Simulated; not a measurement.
# Trajectory cell Al45Sc3N48 of wurtzite AlN alloyed with ScN, uniform strain +0.3 %, part 2 of 3

PAW. The steps go on from the part before.

**3. PBE on the final geometry**

in.yaml

```yaml
crystal:
  lattice:
    - [9.491169, 0.000000, 0.000000]
    - [0.000000, 10.959457, 0.000000]
    - [0.000000, 0.000000, 9.922493]
  atoms:
    - { symbol: Al, position: [0.156011, 0.101469, 0.240167] }
    - { symbol: Al, position: [0.168637, 0.094298, 0.746317] }
    - { symbol: Al, position: [0.010038, 0.345770, 0.242968] }
    - { symbol: Al, position: [0.001210, 0.353982, 0.740008] }
    - { symbol: Al, position: [0.510526, 0.094488, 0.252299] }
    - { symbol: Al, position: [0.504340, 0.095149, 0.758160] }
    - { symbol: Al, position: [0.341336, 0.352153, 0.250501] }
    - { symbol: Al, position: [0.323633, 0.340745, 0.743054] }
    - { symbol: Al, position: [0.163163, 0.595461, 0.255754] }
    - { symbol: Al, position: [0.167665, 0.595812, 0.747813] }
    - { symbol: Al, position: [0.011846, 0.845095, 0.751560] }
    - { symbol: Al, position: [0.835510, 0.088692, 0.243795] }
    - { symbol: Al, position: [0.834832, 0.090220, 0.744317] }
    - { symbol: Al, position: [0.674974, 0.339247, 0.257420] }
    - { symbol: Al, position: [0.668222, 0.328728, 0.747495] }
    - { symbol: Al, position: [0.505268, 0.584314, 0.255362] }
    - { symbol: Al, position: [0.496921, 0.585336, 0.750622] }
    - { symbol: Al, position: [0.339236, 0.851661, 0.245722] }
    - { symbol: Al, position: [0.327386, 0.842965, 0.747491] }
    - { symbol: Al, position: [0.829560, 0.596885, 0.241310] }
    - { symbol: Al, position: [0.844111, 0.597767, 0.752882] }
    - { symbol: Al, position: [0.659607, 0.847970, 0.248364] }
    - { symbol: Al, position: [0.666114, 0.840019, 0.754758] }
    - { symbol: Al, position: [0.997500, 0.178619, 0.495153] }
    - { symbol: Al, position: [0.001038, 0.177572, 0.985458] }
    - { symbol: Al, position: [0.325302, 0.187197, 0.995441] }
    - { symbol: Al, position: [0.160871, 0.426984, 0.500784] }
    - { symbol: Al, position: [0.168695, 0.419967, 0.986460] }
    - { symbol: Al, position: [0.992377, 0.670576, 0.499986] }
    - { symbol: Al, position: [0.006700, 0.671669, 0.986095] }
    - { symbol: Al, position: [0.673482, 0.165933, 0.501426] }
    - { symbol: Al, position: [0.670136, 0.177233, 0.999803] }
    - { symbol: Al, position: [0.502631, 0.417096, 0.506444] }
    - { symbol: Al, position: [0.505973, 0.426003, 0.984213] }
    - { symbol: Al, position: [0.331078, 0.680637, 0.478669] }
    - { symbol: Al, position: [0.175171, 0.926901, 0.495573] }
    - { symbol: Al, position: [0.162054, 0.934357, 0.993864] }
    - { symbol: Al, position: [0.826289, 0.431426, 0.503260] }
    - { symbol: Al, position: [0.831060, 0.421639, 0.994392] }
    - { symbol: Al, position: [0.659315, 0.683959, 0.507080] }
    - { symbol: Al, position: [0.678713, 0.673796, 0.003716] }
    - { symbol: Al, position: [0.497020, 0.939642, 0.496602] }
    - { symbol: Al, position: [0.502661, 0.932397, 0.998500] }
    - { symbol: Al, position: [0.828031, 0.924670, 0.508248] }
    - { symbol: Al, position: [0.833167, 0.924358, 0.985711] }
    - { symbol: Sc, position: [0.001154, 0.849191, 0.234171] }
    - { symbol: Sc, position: [0.329090, 0.176544, 0.477856] }
    - { symbol: Sc, position: [0.339689, 0.670381, 0.992607] }
    - { symbol: N, position: [0.986893, 0.176378, 0.183881] }
    - { symbol: N, position: [0.007266, 0.181899, 0.695568] }
    - { symbol: N, position: [0.334900, 0.190389, 0.201078] }
    - { symbol: N, position: [0.329173, 0.169246, 0.691285] }
    - { symbol: N, position: [0.168727, 0.423789, 0.183084] }
    - { symbol: N, position: [0.171207, 0.427696, 0.695739] }
    - { symbol: N, position: [0.011501, 0.662547, 0.176388] }
    - { symbol: N, position: [0.006898, 0.675988, 0.694490] }
    - { symbol: N, position: [0.674374, 0.172949, 0.192446] }
    - { symbol: N, position: [0.674553, 0.166189, 0.683045] }
    - { symbol: N, position: [0.515177, 0.424401, 0.190182] }
    - { symbol: N, position: [0.508652, 0.416784, 0.702717] }
    - { symbol: N, position: [0.339433, 0.674121, 0.204190] }
    - { symbol: N, position: [0.337591, 0.676031, 0.694521] }
    - { symbol: N, position: [0.176096, 0.936913, 0.179053] }
    - { symbol: N, position: [0.167223, 0.922959, 0.686842] }
    - { symbol: N, position: [0.825377, 0.430171, 0.183969] }
    - { symbol: N, position: [0.826796, 0.436350, 0.699045] }
    - { symbol: N, position: [0.672451, 0.682681, 0.191324] }
    - { symbol: N, position: [0.673261, 0.678433, 0.689915] }
    - { symbol: N, position: [0.499544, 0.929997, 0.195693] }
    - { symbol: N, position: [0.500292, 0.933097, 0.689259] }
    - { symbol: N, position: [0.817090, 0.932136, 0.186922] }
    - { symbol: N, position: [0.834167, 0.912629, 0.705449] }
    - { symbol: N, position: [0.144078, 0.086607, 0.438210] }
    - { symbol: N, position: [0.179984, 0.101458, 0.938229] }
    - { symbol: N, position: [0.999863, 0.348464, 0.440508] }
    - { symbol: N, position: [0.994386, 0.336211, 0.929655] }
    - { symbol: N, position: [0.510825, 0.095293, 0.423849] }
    - { symbol: N, position: [0.493570, 0.100591, 0.952934] }
    - { symbol: N, position: [0.328653, 0.355997, 0.449953] }
    - { symbol: N, position: [0.344502, 0.338961, 0.930793] }
    - { symbol: N, position: [0.157185, 0.588274, 0.440279] }
    - { symbol: N, position: [0.166991, 0.582810, 0.934967] }
    - { symbol: N, position: [0.996851, 0.838080, 0.450164] }
    - { symbol: N, position: [0.001125, 0.850727, 0.944812] }
    - { symbol: N, position: [0.827477, 0.088083, 0.446763] }
    - { symbol: N, position: [0.830756, 0.096418, 0.941480] }
    - { symbol: N, position: [0.682419, 0.339360, 0.444948] }
    - { symbol: N, position: [0.670512, 0.337276, 0.933734] }
    - { symbol: N, position: [0.487486, 0.592161, 0.457845] }
    - { symbol: N, position: [0.514916, 0.586565, 0.943130] }
    - { symbol: N, position: [0.341108, 0.853207, 0.431435] }
    - { symbol: N, position: [0.323557, 0.855968, 0.930929] }
    - { symbol: N, position: [0.822271, 0.600908, 0.434756] }
    - { symbol: N, position: [0.832022, 0.589342, 0.936887] }
    - { symbol: N, position: [0.658225, 0.843338, 0.450772] }
    - { symbol: N, position: [0.654756, 0.835804, 0.947019] }
kpoints:
  mp_grid: { grid: [1, 1, 1] }
hamiltonian:
  xc: pbe
scf:
  occupations: { method: fermi_dirac, width: 0.01 }
output:
  forces: true
  eigenvalues: true
  populations: true
  eigenstates: { kpoints: [[0, 0, 0]], e_range: [-6.0, 6.0], localisation: true }
```

The run is started by

```bash
> dft run in.yaml --threads 2 --pin off --max-ram 20900MiB --runs-dir r --events-out ev --progress --plain --backend cuda --devices 0, --max-vram 18GiB
```

Standard output:

```text
Pseudopotentials: kind: paw
Functional definition: PBE
  parameter kappa = 0.804
  parameter beta = 0.06672455060314922
  exchange = pbe_x(kappa = kappa, mu = beta*pi^2/3)
  correlation = pbe_c(beta = beta)
Crystal: 96 atoms, lattice volume = 1032.118 Å³
Basis set: ecut = 420 eV, 20159 PW (Γ), exchange–correlation on 128×150×144 points (8 copies of the dense FFT grid, shifted against one another)
Bands: 300, of which v1, the nominal top of the filled ones, is band 204 counted from 1 (203 counted from 0)
Symmetry: 1 space group operations
Space group: P1 (ITA 1), of the structure as read, at distance tolerance 1.0e-4 Å
k-points: 1
Non-local potential: Al, projectors of the file, l = 0: 2, l = 1: 2, l = 2: 1
Non-local potential: Sc, projectors of the file, l = 0: 3, l = 1: 2, l = 2: 3, l = 3: 1
Non-local potential: N, projectors of the file, l = 0: 2, l = 1: 2, l = 2: 1
PAW form: soft (Blöchl's): semilocal exchange-correlation on the pseudo side does not see the compensation charge
PAW one-centre angular grid: Al, 110 points (default); XC on 64 Gauss nodes
PAW one-centre angular grid: Sc, 590 points (default); XC on 64 Gauss nodes
PAW one-centre angular grid: N, 110 points (default); XC on 64 Gauss nodes
Initial density: superposition of atomic densities (neutral atoms: chi_scale 0, normalization atom), corrected by the library's trained network
Initial wavefunctions: pseudopotential atomic-orbital guess
Functional: x = pbe(κ = 0.804, μ = 0.2195149727645171), c = pbe(β = 0.06672455060314922)
SCF iter   1: F=—  HF=-49150.408794 eV  |F-HF|=—  |Δ(HF+E_count)|=         —  Δρ=2.35e-3  dr2=6.74e-2  ethr=1.77e-3  ⟨swp⟩=6.0  Hψ=1368  notcnv=0  defer=29
preconditioner: auto → Resta (q_TF=auto, 2.337 Å⁻¹)  ε∞=4.4  [insulator: Δε(μ)=3.663 eV  Ē_g=12.328 eV  σ=0.010 eV  W_gap=1.00  n_scr=224 (ndim 8)  ℏωp=22.6 eV  f_vac=0.000  D(μ)=0.00/eV (n_scr^D=0)  ε∞_Penn≈4.4]
SCF iter   2: F=—  HF=-49150.396848 eV  |F-HF|=—  |Δ(HF+E_count)|=   1.19e-2  Δρ=1.18e-3  dr2=1.98e-2  ethr=1.65e-5  ⟨swp⟩=3.0  Hψ=495  notcnv=0  defer=92
SCF iter   3: F=—  HF=-49150.395462 eV  |F-HF|=—  |Δ(HF+E_count)|=   1.39e-3  Δρ=2.44e-4  dr2=1.01e-3  ethr=4.86e-6  ⟨swp⟩=2.0  Hψ=329  notcnv=0  defer=92
SCF iter   4: F=—  HF=-49150.395684 eV  |F-HF|=—  |Δ(HF+E_count)|=   2.22e-4  Δρ=7.39e-5  dr2=6.97e-5  ethr=2.47e-7  ⟨swp⟩=2.0  Hψ=352  notcnv=0  defer=92
SCF iter   5: F=—  HF=-49150.395871 eV  |F-HF|=—  |Δ(HF+E_count)|=   1.87e-4  Δρ=1.96e-5  dr2=4.71e-6  ethr=1.71e-8  ⟨swp⟩=2.0  Hψ=400  notcnv=0  defer=92
SCF iter   6: F=—  HF=-49150.395871 eV  |F-HF|=—  |Δ(HF+E_count)|=   1.23e-7  Δρ=5.38e-6  dr2=3.06e-7  ethr=1.15e-9  ⟨swp⟩=2.0  Hψ=359  notcnv=0  defer=92
SCF iter   7: F=-49150.395871 eV  HF=-49150.395871 eV  |F-HF|=5.72e-9  |Δ(HF+E_count)|=   1.60e-8  Δρ=1.23e-6  dr2=1.50e-8  ethr=2.45e-11  ⟨swp⟩=13.0  Hψ=1637  notcnv=0
SCF 1 converged in 7 iterations: F = -49150.395871 eV  dr2 = 1.50e-8
NSCF: frozen V_eff on 1 k-points
SCF converged after 7 iterations
Free energy (F): -49150.395871 eV
Harris-Foulkes:  -49150.395871 eV  (|F-HF|=5.72e-9)
Internal energy: -49150.395871 eV  (E = F + TS)
E sigma→0 (E₀):  -49150.395871 eV
Fermi energy:    9.204056 eV
--- Per-component energies (eV) ---
  E_band       = 231.823693
  E_kinetic    = 8351.447068
  E_local      = -14147.139667  (includes V_loc(G=0)·N_el)
  E_nonlocal   = 2870.165265
  E_hartree    = 5041.005544
  E_xc         = -5077.526749
  E_vxc        = -5477.414241  (∫ρ·V_xc dr)
  E_paw        = -30026.152875  (= ΣΔE_a)
  E_vpaw       = -1447.247002  (= ΣTr[D̂ρ^β])
  E_aug_tail   = 0.004704  (compensation charges beyond the density's cutoff)
  E_ewald      = -16162.199161
  E_smearing   = -0.000000  (= −TS)
  E_closure    = 0.000000  (closes the sum)
  Σ components = -49150.395871   (vs F -49150.395871, Δ=0.00e0)
--- Forces (eV/Å), atoms counted from 1 ---
  atom   1  Al     1.12184249    -0.33147798     0.33079269
  atom   2  Al    -0.05787448    -0.47142619    -0.01318438
  atom   3  Al    -2.17296132     0.07233098     0.06001807
  atom   4  Al    -0.95958416    -1.24629409     0.69877311
  atom   5  Al    -0.68308115     0.49519950    -4.07559169
  atom   6  Al    -1.15386160    -0.39584904    -0.46277827
  atom   7  Al    -0.39597968     0.49074916    -0.24671726
  atom   8  Al     2.39282077    -1.14856743    -0.05146216
  atom   9  Al     1.01758251    -1.24480029    -1.53562160
  atom  10  Al     1.05187698    -0.44220425    -0.60083384
  atom  11  Al    -1.44720782    -0.72460467    -0.79076577
  atom  12  Al    -1.17816471     0.69834719     0.97576850
  atom  13  Al     1.13235592    -0.34524643     0.75552323
  atom  14  Al     0.10684360    -0.09928435    -1.40820854
  atom  15  Al     0.81704403     1.48670486    -0.00221311
  atom  16  Al     0.33926866     1.25889166     0.24941044
  atom  17  Al     1.82379841     0.80129485    -0.89465405
  atom  18  Al    -0.77460722    -0.73986446    -0.78310610
  atom  19  Al     1.66979733     0.37414758    -0.50448009
  atom  20  Al     1.27311564    -0.76211517     0.49301008
  atom  21  Al    -2.08406385     0.08879198    -0.81230076
  atom  22  Al     0.59777529    -0.65901595     0.94758713
  atom  23  Al    -1.21737941    -0.30394513    -0.59872998
  atom  24  Al    -1.16335367     0.02011779     0.95552865
  atom  25  Al    -0.28856253    -0.45878396     0.59275657
  atom  26  Al     2.44974083    -0.97793285     1.81888709
  atom  27  Al     0.49008689     0.58685584     0.24159380
  atom  28  Al    -0.40636757    -0.26614375     0.75890405
  atom  29  Al    -0.02502027     1.09018996    -0.21320047
  atom  30  Al    -0.55632083    -0.31395061     1.04652943
  atom  31  Al    -0.98338413     1.52793873    -1.39298781
  atom  32  Al    -0.68489440     0.08038044     0.83606000
  atom  33  Al     0.39734865     1.56017945     0.32612954
  atom  34  Al     0.77981115    -1.43032736     1.26919909
  atom  35  Al    -0.91778745     0.10837958     1.55880074
  atom  36  Al    -2.20733357    -0.71769757     0.03297248
  atom  37  Al     1.85218530     0.46642286    -0.20955333
  atom  38  Al     1.37420154     1.08459167     0.01075608
  atom  39  Al     0.24220158     0.16253550    -0.09016630
  atom  40  Al    -0.05872613    -1.09695463    -0.79287203
  atom  41  Al    -1.33327395    -0.06882160    -0.46370763
  atom  42  Al     1.17960537    -1.55088326     0.66882757
  atom  43  Al    -1.57086540    -0.14588984     0.32583604
  atom  44  Al     0.58577550    -1.05789533    -0.38491976
  atom  45  Al    -1.80732239     0.90314244     1.10183960
  atom  46  Sc    -0.55679463    -1.52017571     1.15842877
  atom  47  Sc    -0.35373682    -0.43152273     0.85235894
  atom  48  Sc    -0.32327594     1.94917254     0.70171472
  atom  49  N      1.94010041     0.75499919    -0.14039017
  atom  50  N     -1.22395752    -0.49572402    -1.03568602
  atom  51  N     -0.48814240    -1.60001648    -0.17779833
  atom  52  N      1.50348943     1.08395242    -0.14272756
  atom  53  N      1.03297820     0.47357253     0.15789754
  atom  54  N     -1.20319745     0.80206567    -1.09412129
  atom  55  N     -1.80972240     0.87627405     0.14752439
  atom  56  N     -0.24245895     0.24274638     0.08480093
  atom  57  N     -0.51143912     0.97987046    -0.08408711
  atom  58  N     -1.18680360     0.58713607     1.65639566
  atom  59  N     -1.28273123    -0.12694702     0.06936064
  atom  60  N     -1.56461438     0.06358903    -1.36309887
  atom  61  N     -0.39433945     0.35179113     0.70227126
  atom  62  N     -0.71176846     0.06088546    -0.32768413
  atom  63  N      0.82554715     0.59139749     0.78864882
  atom  64  N      0.25190262     1.18207804     0.02212672
  atom  65  N      1.46466174    -0.54604141     0.66074180
  atom  66  N      1.01226487    -1.57490529    -1.43296739
  atom  67  N     -1.21708192    -0.36193536     0.32688024
  atom  68  N     -0.59768591    -0.62832614     1.47913404
  atom  69  N      0.15182475     0.36528728    -1.30159475
  atom  70  N     -0.09000952    -0.42537339     0.53499514
  atom  71  N      0.34206611    -0.53810271    -1.12935865
  atom  72  N      0.59649446     2.01021359    -0.58731914
  atom  73  N      0.85211843    -0.08533875    -1.41652428
  atom  74  N     -3.41022065    -1.06602928    -0.19844830
  atom  75  N     -0.47074591    -0.62430568    -0.05368796
  atom  76  N      0.99355745     1.63033174     0.78706846
  atom  77  N      0.67469033    -0.23087121     3.84533238
  atom  78  N      1.39134564    -0.38343482    -0.98141462
  atom  79  N      0.81230194     0.58340493    -1.30960893
  atom  80  N     -1.56924489     1.90970900     0.54080278
  atom  81  N      0.35393611     1.06977408     0.74090501
  atom  82  N     -1.19848638    -0.00203857    -0.48490322
  atom  83  N      0.50493241     0.45238034    -0.21890525
  atom  84  N      0.17621397    -1.45290529    -0.29578932
  atom  85  N      1.99582705    -0.30647020    -0.77410471
  atom  86  N      0.57492687    -1.20346749    -1.16628059
  atom  87  N     -2.61483335    -0.71069281     0.45609205
  atom  88  N     -0.17610103    -0.10989771     0.65991425
  atom  89  N      2.62235854    -1.15291284    -1.57567613
  atom  90  N      0.88249073    -0.00881698    -0.91474053
  atom  91  N     -1.18372140    -0.51104264     1.16940002
  atom  92  N      1.13571425    -0.10296431     1.29239504
  atom  93  N      0.50490239    -1.02588732     0.66669084
  atom  94  N      1.34407712     0.64426339     0.91885103
  atom  95  N      0.39692983     1.21045289    -1.24694621
  atom  96  N      1.47635182     0.99360562    -0.69431072
  max |Σ_I F_I| component: 2.30e-5 eV/Å
--- Band table (eV) ---
  k-point 0: bands = ["-39.6333", "-39.5834", "-39.5276", "-18.5222", "-18.4613", "-18.4106", "-18.4050", "-18.3997", "-18.3826", "-18.3589", "-18.3471", "-18.2991", "-7.8433", "-7.2231", "-7.1955", "-7.0772", "-6.9831", "-6.9154", "-6.8193", "-6.5740", "-6.5099", "-6.4614", "-6.4046", "-6.3461", "-6.2954", "-6.2885", "-6.1925", "-6.1566", "-6.1230", "-6.0879", "-6.0364", "-5.9669", "-5.8960", "-5.8860", "-5.8152", "-5.7681", "-5.7570", "-5.6808", "-5.6625", "-5.5808", "-5.5605", "-5.4974", "-5.4460", "-5.4371", "-5.4029", "-5.3874", "-5.3536", "-5.3131", "-5.2697", "-5.2273", "-5.2046", "-5.1483", "-5.1169", "-5.0745", "-5.0026", "-4.9855", "-4.9729", "-4.9432", "-4.8393", "-4.6883", "1.4499", "1.5457", "1.6927", "1.8145", "1.9235", "1.9803", "2.0381", "2.0842", "2.1091", "2.1387", "2.1817", "2.2075", "2.2477", "2.2816", "2.3039", "2.3509", "2.4235", "2.4479", "2.4848", "2.4918", "2.5343", "2.5764", "2.6755", "2.6892", "2.8124", "2.8219", "2.8908", "2.9569", "3.0220", "3.0682", "3.1067", "3.1572", "3.1638", "3.1996", "3.2301", "3.2686", "3.2843", "3.3082", "3.3260", "3.4045", "3.4592", "3.4615", "3.4888", "3.5340", "3.5904", "3.6445", "3.6566", "3.7213", "3.7584", "3.7844", "3.8187", "3.8603", "3.9639", "3.9740", "4.0232", "4.0722", "4.1693", "4.4133", "4.5090", "4.5797", "4.6899", "4.7243", "4.7571", "4.8070", "4.8149", "4.8650", "4.8824", "4.9063", "4.9847", "5.0581", "5.0938", "5.1086", "5.1241", "5.1829", "5.2101", "5.2222", "5.2612", "5.2912", "5.3466", "5.3627", "5.3767", "5.4199", "5.4478", "5.4847", "5.5054", "5.5307", "5.5939", "5.6414", "5.6597", "5.6681", "5.7040", "5.7181", "5.7306", "5.7892", "5.8053", "5.8507", "5.8878", "5.8997", "5.9260", "5.9446", "5.9981", "6.0170", "6.0309", "6.0450", "6.0618", "6.0774", "6.0974", "6.1164", "6.1435", "6.1725", "6.1892", "6.2199", "6.2473", "6.2815", "6.3032", "6.3136", "6.3554", "6.4008", "6.4236", "6.4339", "6.4464", "6.4722", "6.5089", "6.5534", "6.5643", "6.5928", "6.6216", "6.6344", "6.6583", "6.6704", "6.7219", "6.7733", "6.8350", "6.8479", "6.8709", "6.8921", "6.9405", "6.9550", "6.9978", "7.0465", "7.0749", "7.0919", "7.1254", "7.3807", "11.0274", "11.5157", "11.5588", "11.7584", "11.9490", "11.9668", "12.0324", "12.0908", "12.1072", "12.1401", "12.2507", "12.3451", "12.3901", "12.4262", "12.5660", "12.5891", "12.6468", "12.6997", "12.7775", "12.8980", "12.9307", "12.9707", "13.0306", "13.0556", "13.0852", "13.1290", "13.2107", "13.2513", "13.3240", "13.3445", "13.3910", "13.4224", "13.4661", "13.5143", "13.5424", "13.5855", "13.7067", "13.7959", "13.8915", "13.9228", "13.9402", "14.0082", "14.0475", "14.1433", "14.1680", "14.2490", "14.3042", "14.3218", "14.3716", "14.4443", "14.5209", "14.5590", "14.6278", "14.6873", "14.7448", "14.8150", "14.9053", "14.9440", "14.9659", "15.0749", "15.1018", "15.1271", "15.2444", "15.2754", "15.3486", "15.3570", "15.4575", "15.4759", "15.6699", "15.7130", "15.7532", "15.7990", "15.9001", "15.9245", "16.0169", "16.0793", "16.1535", "16.2110", "16.2506", "16.2894", "16.3291", "16.3675", "16.3758", "16.4794", "16.5138", "16.5457", "16.5659", "16.5958", "16.6705", "16.7434", "16.7940", "16.8330", "16.8586", "16.8951", "16.9590", "17.0574"]
--- Löwdin populations: 96 sites ---
  site symbol       q [e]
     0     Al      1.9717
     1     Al      1.9131
     2     Al      1.9276
     3     Al      1.9159
     4     Al      1.8820
     5     Al      1.9339
     6     Al      1.9566
     7     Al      1.9090
     8     Al      1.9382
     9     Al      1.9234
    10     Al      1.8936
    11     Al      1.9031
    12     Al      1.9323
    13     Al      1.9090
    14     Al      1.8844
    15     Al      1.9529
    16     Al      1.9168
    17     Al      1.9275
    18     Al      1.9334
    19     Al      1.9270
    20     Al      1.8965
    21     Al      1.9093
    22     Al      1.9215
    23     Al      1.9440
    24     Al      1.9110
    25     Al      1.8768
    26     Al      1.9042
    27     Al      1.9288
    28     Al      1.9330
    29     Al      1.9402
    30     Al      1.8937
    31     Al      1.9022
    32     Al      1.9418
    33     Al      1.8945
    34     Al      1.9010
    35     Al      1.9416
    36     Al      1.9207
    37     Al      1.9260
    38     Al      1.8825
    39     Al      1.9078
    40     Al      1.8995
    41     Al      1.9167
    42     Al      1.9147
    43     Al      1.9304
    44     Al      1.9268
    45     Sc      9.9315
    46     Sc      9.9539
    47     Sc      9.9364
    48      N      6.0229
    49      N      6.0045
    50      N      5.9911
    51      N      5.9793
    52      N      6.0159
    53      N      6.0564
    54      N      5.9930
    55      N      6.0392
    56      N      6.0432
    57      N      6.0556
    58      N      6.0072
    59      N      6.0215
    60      N      5.9565
    61      N      6.0018
    62      N      5.9656
    63      N      6.0472
    64      N      6.0136
    65      N      6.0110
    66      N      6.0371
    67      N      6.0284
    68      N      6.0572
    69      N      6.0030
    70      N      5.9701
    71      N      6.0183
    72      N      5.9781
    73      N      6.0465
    74      N      6.0103
    75      N      6.0343
    76      N      6.0140
    77      N      6.0159
    78      N      5.9562
    79      N      6.0528
    80      N      6.0424
    81      N      5.9755
    82      N      5.9613
    83      N      6.0408
    84      N      6.0303
    85      N      6.0273
    86      N      6.0303
    87      N      6.0537
    88      N      6.0145
    89      N      5.9627
    90      N      6.0435
    91      N      5.9931
    92      N      6.0095
    93      N      6.0400
    94      N      6.0250
    95      N      6.0286
  spilling = 0.007685 (of n_electrons = 408.000000)
```

Run time: 7.3 s. Hardware: 1 × NVIDIA H100 80GB HBM3 with 2 threads of AMD EPYC 7R13, shared host; peak host memory 1.3 GiB.

Top filled level 7.381 eV, lowest empty level 11.027 eV: 3.65 eV apart at the Γ point alone.

The states next to the gap (eigenstates.tsv), from the top filled level:

```csv
level (eV),spin,filling,atoms sharing it,main element,its share,largest atom
-0.43,both,2.00,35.5,N,0.85,–
-0.38,both,2.00,30.1,N,0.85,–
-0.33,both,2.00,29.9,N,0.85,N95 (0.10)
-0.31,both,2.00,34.2,N,0.85,–
-0.29,both,2.00,16.3,N,0.84,N83 (0.21)
-0.26,both,2.00,26.5,N,0.84,N83 (0.10)
0.00,both,2.00,48.7,N,0.87,–
3.65,both,0.00,90.8,N,0.54,–
```

[end of part 2 of 3]
